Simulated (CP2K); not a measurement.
# C2H6Cl2Si (dichlorodimethylsilane): PBE/DZVP-MOLOPT-SR-GTH (core potential)

Aim: the vertical ionisation energy of C2H6Cl2Si (dichlorodimethylsilane) at PBE/DZVP-MOLOPT-SR-GTH (core potential), from 2 runs. 

The results are computed with CP2K 2026.2.

1 further run of the same task is left out (set aside as unsound or not needed).

### 1 The system as given

C2H6Cl2Si: 11 atoms, total charge 0, spin state singlet. As SMILES, `C[Si](C)(Cl)Cl`. Geometry: relaxed at PBE0-D4/def2-TZVP.

Bond lengths: C1–Si2 1.851 Å, Si2–C3 1.851 Å, Si2–Cl4 2.058 Å, Si2–Cl5 2.058 Å, C1–H6 1.093 Å, C1–H7 1.091 Å, C1–H8 1.093 Å, C3–H9 1.093 Å, C3–H10 1.091 Å, C3–H11 1.093 Å. Some angles: C1–Si2–C3 114.5°, C1–Si2–Cl4 108.6°, C1–Si2–Cl5 108.6°, C3–Si2–Cl4 108.6°, C3–Si2–Cl5 108.6°, Cl4–Si2–Cl5 107.7°, Si2–C1–H6 110.3°, Si2–C1–H7 110.5°, Si2–C1–H8 110.3°, Si2–C3–H9 110.3°.

### 2 The energy at PBE/DZVP-MOLOPT-SR-GTH (core potential)

Input file qs.inp:

```
&GLOBAL
  PROJECT qs
  RUN_TYPE ENERGY
  PRINT_LEVEL MEDIUM
&END GLOBAL

&FORCE_EVAL
  METHOD QUICKSTEP
  &DFT
    BASIS_SET_FILE_NAME BASIS_MOLOPT
    POTENTIAL_FILE_NAME GTH_POTENTIALS
    # Quickstep
    &QS
      METHOD GPW
      EPS_DEFAULT 1.0E-10
    &END QS
    &MGRID
      CUTOFF 400
      REL_CUTOFF 50
      NGRIDS 4
    &END MGRID
    &POISSON
      PERIODIC NONE
      POISSON_SOLVER MULTIPOLE
    &END POISSON
    # SCF settings
    &SCF
      SCF_GUESS ATOMIC
      EPS_SCF 1.0E-06
      MAX_SCF 30
      &OT
        MINIMIZER DIIS
        PRECONDITIONER FULL_ALL
      &END OT
      &OUTER_SCF
        EPS_SCF 1.0E-06
        MAX_SCF 5
      &END OUTER_SCF
    &END SCF
    # exchange and correlation
    &XC
      &XC_FUNCTIONAL PBE
      &END XC_FUNCTIONAL
    &END XC
    &PRINT
      &MOMENTS
        PERIODIC F
        REFERENCE COM
        MAX_MOMENT 1
      &END MOMENTS
      &MO_CUBES
        NLUMO 1
        NHOMO -1
        WRITE_CUBE F
      &END MO_CUBES
      &HIRSHFELD OFF
      &END HIRSHFELD
    &END PRINT
  &END DFT
  # atoms, cell and kinds
  &SUBSYS
    # box in angstrom
    &CELL
      ABC 11.5 11.1 11
      PERIODIC NONE
    &END CELL
    &COORD
      SCALED T
      C    0.36988696   0.49904820   0.58892318
      Si   0.50242783   0.51170135   0.49437591
      C    0.62107913   0.40770135   0.53798773
      Cl   0.45831739   0.47915901   0.31604409
      Cl   0.56338087   0.68570495   0.50516864
      H    0.39022609   0.51848514   0.68395591
      H    0.30378435   0.56269865   0.55821591
      H    0.33410087   0.40804820   0.58291227
      H    0.64807652   0.42468694   0.63167682
      H    0.69621565   0.42001757   0.47866318
      H    0.59192000   0.31429505   0.53060227
    &END COORD
    &KIND C
      BASIS_SET DZVP-MOLOPT-SR-GTH-q4
      POTENTIAL GTH-PBE-q4
    &END KIND
    &KIND Si
      BASIS_SET DZVP-MOLOPT-SR-GTH-q4
      POTENTIAL GTH-PBE-q4
    &END KIND
    &KIND Cl
      BASIS_SET DZVP-MOLOPT-SR-GTH-q7
      POTENTIAL GTH-PBE-q7
    &END KIND
    &KIND H
      BASIS_SET DZVP-MOLOPT-SR-GTH-q1
      POTENTIAL GTH-PBE-q1
    &END KIND
  &END SUBSYS
&END FORCE_EVAL
```

Run with:

```
$ OMP_NUM_THREADS=1 cp2k.psmp -i qs.inp -o qs.out
```

Standard output:

```text
CP2K| version string:                                       CP2K version 2026.2
[...]
 GLOBAL| Method name                                                        CP2K
[...]
 GLOBAL| Run type                                                         ENERGY
[...]
 DFT| Spin restricted Kohn-Sham (RKS) calculation                            RKS
 DFT| Multiplicity                                                             1
[...]
 DFT| Charge                                                                   0
[...]
 FUNCTIONAL| PBE:
 QS| Method:                                                                 GPW
[...]
 QS| Density cutoff [a.u.]:                                                200.0
[...]
 QS| Relative density cutoff [a.u.]:                                        25.0
[...]
                             - Atoms:                                         11
[...]
                             - Spherical basis functions:                     95
[...]
 Number of electrons:                                                         32
[...]
     1 OT DIIS     0.15E+00    2.8     0.18985027       -45.8948142878 -4.59E+01
[...]
    24 OT DIIS     0.15E+00    3.5     0.00000079       -48.9527741866 -7.38E-11
  *** SCF run converged in    24 steps ***
[...]
  Overlap energy of the core charge distribution:               0.00000177059025
  Self energy of the core charge distribution:               -112.81838762961966
  Core Hamiltonian energy:                                     29.19140932668887
  Hartree energy:                                              47.42116342404920
  Exchange-correlation energy:                                -12.74696107830350
  Total energy:                                               -48.95277418659485
[...]
                     Mulliken Population Analysis
 #  Atom  Element  Kind  Atomic population                           Net charge
       1     C        1          4.380142                             -0.380142
       2     Si       2          3.485289                              0.514711
       3     C        1          4.380161                             -0.380161
       4     Cl       3          7.144107                             -0.144107
       5     Cl       3          7.144002                             -0.144002
       6     H        4          0.911972                              0.088028
       7     H        4          0.909001                              0.090999
       8     H        4          0.912167                              0.087833
       9     H        4          0.912096                              0.087904
      10     H        4          0.909065                              0.090935
      11     H        4          0.911998                              0.088002
 # Total charge                             32.000000                 -0.000000
[...]
  Dipole moment [Debye]
    X= -0.1797811E+00 Y= -0.1452530E+01 Z=  0.1706796E+01  Total=      2.2484035
[...]
 HOMO - LUMO gap [eV] :    7.215306
 ENERGY| Total FORCE_EVAL ( QS ) energy [hartree]            -48.952774186594851
[...]
```

It took 81 s on 1 thread of Intel Xeon at 2.70GHz, shared host; peak memory 1.1 GiB.

### 3 The doublet cation at the same level

Input file gas.inp:

```
&GLOBAL
  PROJECT gas
  RUN_TYPE ENERGY
  PRINT_LEVEL MEDIUM
&END GLOBAL

&FORCE_EVAL
  METHOD Quickstep
  &DFT
    BASIS_SET_FILE_NAME BASIS_MOLOPT
    POTENTIAL_FILE_NAME GTH_POTENTIALS
    CHARGE 1
    MULTIPLICITY 2
    UNRESTRICTED_KOHN_SHAM T
    &QS
      METHOD GPW
      EPS_DEFAULT 1.0E-10
    &END QS
    &MGRID
      CUTOFF 400
      REL_CUTOFF 50
      NGRIDS 4
    &END MGRID
    &POISSON
      PERIODIC NONE
      POISSON_SOLVER MULTIPOLE
    &END POISSON
    &SCF
      SCF_GUESS ATOMIC
      EPS_SCF 1.0E-05
      MAX_SCF 40
      &OT
        MINIMIZER DIIS
        PRECONDITIONER FULL_ALL
      &END OT
      &OUTER_SCF
        EPS_SCF 1.0E-05
        MAX_SCF 2
      &END OUTER_SCF
    &END SCF
    &XC
      &XC_FUNCTIONAL PBE
      &END XC_FUNCTIONAL
    &END XC
    &PRINT
      &MOMENTS
        PERIODIC F
        REFERENCE COM
        MAX_MOMENT 1
      &END MOMENTS
      &MO_CUBES
        NLUMO 2
        NHOMO -1
        WRITE_CUBE F
      &END MO_CUBES
      &HIRSHFELD OFF
      &END HIRSHFELD
    &END PRINT
  &END DFT
  &SUBSYS
    &CELL
      ABC 11.5 11.1 11
      PERIODIC NONE
    &END CELL
    &COORD
      C      4.253700     5.539435     6.478155
      Si     5.777920     5.679885     5.438135
      C      7.142410     4.525485     5.917865
      Cl     5.270650     5.318665     3.476485
      Cl     6.478880     7.611325     5.556855
      H      4.487600     5.755185     7.523515
      H      3.493520     6.245955     6.140375
      H      3.842160     4.529335     6.412035
      H      7.452880     4.714025     6.948445
      H      8.006480     4.662195     5.265295
      H      6.807080     3.488675     5.836625
    &END COORD
    &KIND C
      BASIS_SET DZVP-MOLOPT-SR-GTH-q4
      POTENTIAL GTH-PBE-q4
    &END KIND
    &KIND Si
      BASIS_SET DZVP-MOLOPT-SR-GTH-q4
      POTENTIAL GTH-PBE-q4
    &END KIND
    &KIND Cl
      BASIS_SET DZVP-MOLOPT-SR-GTH-q7
      POTENTIAL GTH-PBE-q7
    &END KIND
    &KIND H
      BASIS_SET DZVP-MOLOPT-SR-GTH-q1
      POTENTIAL GTH-PBE-q1
    &END KIND
  &END SUBSYS
&END FORCE_EVAL
```

Run with:

```
$ OMP_NUM_THREADS=1 cp2k.psmp -i gas.inp -o gas.out
```

Standard output (excerpt; [...] marks lines left out):

```text
CP2K| version string:                                       CP2K version 2026.2
[...]
 GLOBAL| Method name                                                        CP2K
[...]
 GLOBAL| Run type                                                         ENERGY
[...]
 DFT| Spin unrestricted (spin-polarized) Kohn-Sham calculation               UKS
 DFT| Multiplicity                                                             2
[...]
 DFT| Charge                                                                   1
[...]
 FUNCTIONAL| PBE:
 QS| Method:                                                                 GPW
[...]
 QS| Density cutoff [a.u.]:                                                200.0
[...]
 QS| Relative density cutoff [a.u.]:                                        25.0
[...]
                             - Atoms:                                         11
[...]
                             - Spherical basis functions:                     95
[...]
 Number of electrons:                                                         16
[...]
     1 OT DIIS     0.15E+00    5.3     0.09856998       -45.4157096598 -4.54E+01
[...]
     5 OT DIIS     0.15E+00    6.5     0.00000607       -48.5847868804 -2.39E-07
  *** SCF run converged in     5 steps ***
[...]
  Overlap energy of the core charge distribution:               0.00000177059023
  Self energy of the core charge distribution:               -112.81838762961966
  Core Hamiltonian energy:                                     28.82287398649162
  Hartree energy:                                              47.80379614734925
  Exchange-correlation energy:                                -12.39307115522644
  Total energy:                                               -48.58478688041500
[...]
                     Mulliken Population Analysis
 #  Atom  Element  Kind  Atomic population (alpha,beta) Net charge  Spin moment
       1     C        1         2.236557     2.031290    -0.267846     0.205267
       2     Si       2         1.734693     1.699089     0.566217     0.035604
       3     C        1         2.236583     2.031254    -0.267838     0.205329
       4     Cl       3         3.573812     3.304015     0.122173     0.269796
[...]
  Dipole moment [Debye]
    X= -0.2889320E+00 Y= -0.2339068E+01 Z=  0.2746437E+01  Total=      3.6190661
[...]
 HOMO - LUMO gap [eV] :    0.272711
 ENERGY| Total FORCE_EVAL ( QS ) energy [hartree]            -48.584786880415002
[...]
```

Run time: 4.9 min. Hardware: 1 thread of Intel Xeon at 2.70GHz, shared host; peak memory 1.3 GiB.

### 4 What came out

Level: PBE/DZVP-MOLOPT-SR-GTH (core potential).

```
                                          quantity         value
                   singlet C2H6Cl2Si: total energy  -48.95277 Eh
                  singlet C2H6Cl2Si: dipole moment        2.25 D
                    singlet C2H6Cl2Si: HOMO energy      -7.22 eV
                    singlet C2H6Cl2Si: LUMO energy       0.00 eV
                  singlet C2H6Cl2Si: HOMO–LUMO gap       7.22 eV
                      doublet cation: total energy  -48.58479 Eh
doublet cation: HOMO energy (highest over α and β)     -13.08 eV
 doublet cation: LUMO energy (lowest over α and β)     -12.81 eV
                              doublet cation: ⟨S²⟩         0.752
vertical ionisation energy (to the doublet cation)     10.013 eV
```

What this shows: Removing an electron at fixed nuclei costs 10.01 eV (966 kJ/mol). −ε(HOMO) before ionisation, 7.22 eV, is 2.80 eV below this ionisation energy.
